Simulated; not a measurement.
# Cl₃H₅OSi₂ (built from SMILES O.[SiH3][Si](Cl)(Cl)Cl): search for a transition state

Aim: find the saddle point of a four-centre ligand exchange that is to form Si1–O7, Si2–H6 and break Si1–Si2, H6–O7, prove it by its vibrations, and relax downhill on both sides to see what it joins.

The runs use an electronic-structure code, Gaussian basis; PBE0-D4, def2-SVP first, then def2-TZVP.

153 further runs of the same task are left out: 1 that didn't finish, 152 set aside as unsound or not needed.

### 1 Where the work starts

The guess: 11 atoms, charge 0, spin multiplicity 1.

Atoms are counted from 1 here; the program's logs count them from 0.

Bond lengths: Si1–Cl3 2.048 Å, Si1–Cl4 2.132 Å, Si1–Cl5 2.044 Å, Si1–O7 1.865 Å, Si2–H8 1.458 Å, Si2–H9 1.458 Å, Si2–H10 1.482 Å, H6–O7 1.207 Å, O7–H11 0.982 Å. Angles: Cl3–Si1–Cl4 96.6°, Cl3–Si1–Cl5 111.3°, Cl3–Si1–O7 91.2°, Cl4–Si1–Cl5 99.5°, Cl4–Si1–O7 160.2°, Cl5–Si1–O7 94.5°, H8–Si2–H9 110.3°, H8–Si2–H10 104.7°, H9–Si2–H10 105.4°, Si1–O7–H6 87.6°, Si1–O7–H11 130.7°, H6–O7–H11 140.7°.

Geometry (Å):

```mol
Cl3H5OSi2
  3D, bonds by distance, orders not assigned

 11  9  0  0  0  0  0  0  0  0999 V2000
   -0.7774    0.7911   -0.2757 Si  0  0
    0.5079   -1.2194    0.9235 Si  0  0
   -2.0012    0.9728   -1.9078 Cl  0  0
   -2.3166    0.3710    1.1390 Cl  0  0
   -0.1790    2.6204    0.4125 Cl  0  0
    1.0960   -0.2795   -0.5830 H   0  0
    0.7135    0.5519   -1.3705 O   0  0
    0.5260   -0.7325    2.2975 H   0  0
   -0.4424   -2.3173    0.7876 H   0  0
    1.8440   -1.8271    0.7211 H   0  0
    1.0293    1.0685   -2.1442 H   0  0
  1  3  8  0
  1  4  8  0
  1  5  8  0
  1  7  8  0
  2  8  8  0
  2  9  8  0
  2 10  8  0
  6  7  8  0
  7 11  8  0
M  END
```

Distances that are to change: Si1–O7 1.87 Å, Si2–H6 1.87 Å, Si1–Si2 2.67 Å, H6–O7 1.21 Å.

### 2 Constrained relaxation of the guess

hold/in.yaml

```yaml
crystal:
  periodic: [false, false, false]
  atoms:
    - {symbol: Si, position_ang: [-0.777400, 0.791100, -0.275700]}
    - {symbol: Si, position_ang: [0.507900, -1.219400, 0.923500]}
    - {symbol: Cl, position_ang: [-2.001200, 0.972800, -1.907800]}
    - {symbol: Cl, position_ang: [-2.316600, 0.371000, 1.139000]}
    - {symbol: Cl, position_ang: [-0.179000, 2.620400, 0.412500]}
    - {symbol: H, position_ang: [1.096000, -0.279500, -0.583000]}
    - {symbol: O, position_ang: [0.713500, 0.551900, -1.370500]}
    - {symbol: H, position_ang: [0.526000, -0.732500, 2.297500]}
    - {symbol: H, position_ang: [-0.442400, -2.317300, 0.787600]}
    - {symbol: H, position_ang: [1.844000, -1.827100, 0.721100]}
    - {symbol: H, position_ang: [1.029300, 1.068500, -2.144200]}
basis:
  gaussian: {orbitals: def2-SVP}
hamiltonian: {xc: pbe0, dispersion: d4}
relax: {f_tol: 0.04, max_steps: 150, escape_saddle: false, constraints: [{distance: [0, 6]}, {distance: [1, 5]}, {distance: [0, 1]}, {distance: [5, 6]}]}
```

Command:

```
> dft run in.yaml --threads 4 --pin off --events-out ev --progress --plain --max-ram 66560MiB --backend cpu
```

The runs that follow: Force constants to start from; Saddle search in the small basis; Saddle search in triple zeta; Vibrations at the point found; Relaxing after a step of 0.30 Å one way along the mode; Relaxing after a step of 0.30 Å the other way along the mode.

**Question.** What will these runs give? Wanted: imaginary mode; barrier from the start side; barrier from the end side; energy of the step; pairs that change; zero-point energy at the saddle.

As calculated:

```
                       quantity                                                       value
                 imaginary mode                                                  1143i cm⁻¹
    barrier from the start side                                                180.8 kJ/mol
      barrier from the end side                                                260.5 kJ/mol
             energy of the step                                                -79.6 kJ/mol
              pairs that change  Si1–O7 formed, Si2–H6 formed, Si1–Si2 broken, H6–O7 broken
zero-point energy at the saddle                                                    1.367 eV
```

In words: The point has a single imaginary mode (1143i cm⁻¹), as a transition state must. The two relaxations end on the structures that were planned. At PBE0-D4/def2-TZVP the electronic barrier is 180.8 kJ/mol, about 73 kT at 298 K, and the step runs 79.6 kJ/mol downhill. With so stiff a mode tunnelling counts: Wigner's rough correction is a factor of 2.3 at 298 K. A step off the saddle overshot and began above it in energy, so the link to its end is likely but not proven. Lower complexes than these ends may exist.

Time and hardware: 160 of the runs behind this (inputs of 3 to 11 atoms) took 0.15 s to 1.7 min of wall time each (median 2.9 s), on 4 threads of AMD EPYC 7R13, plus one NVIDIA H100 GPU for 64 of the runs. For example: PBE0-D4/def2-SVP (5 runs, 11 atoms), 1.6 to 92 s each on 4 threads; PBE0-D4/def2-TZVP relaxation (4 runs, 3 to 8 atoms), 0.55 to 59 s each on 4 threads, plus one NVIDIA H100 GPU for 2 of the runs; PBE0-D4/def2-TZVP vibrational analysis (7 runs, 3 to 11 atoms), 0.55 s to 1.7 min each on 4 threads, plus one NVIDIA H100 GPU for 5 of the runs; PBE0-D4/def2-TZVP (2 runs, 11 atoms), 41 to 45 s each on one NVIDIA H100 GPU, with 4 threads. The times give a sense of scale, and aren't a controlled comparison. The hosts and some GPUs were shared, and the program was a development build.
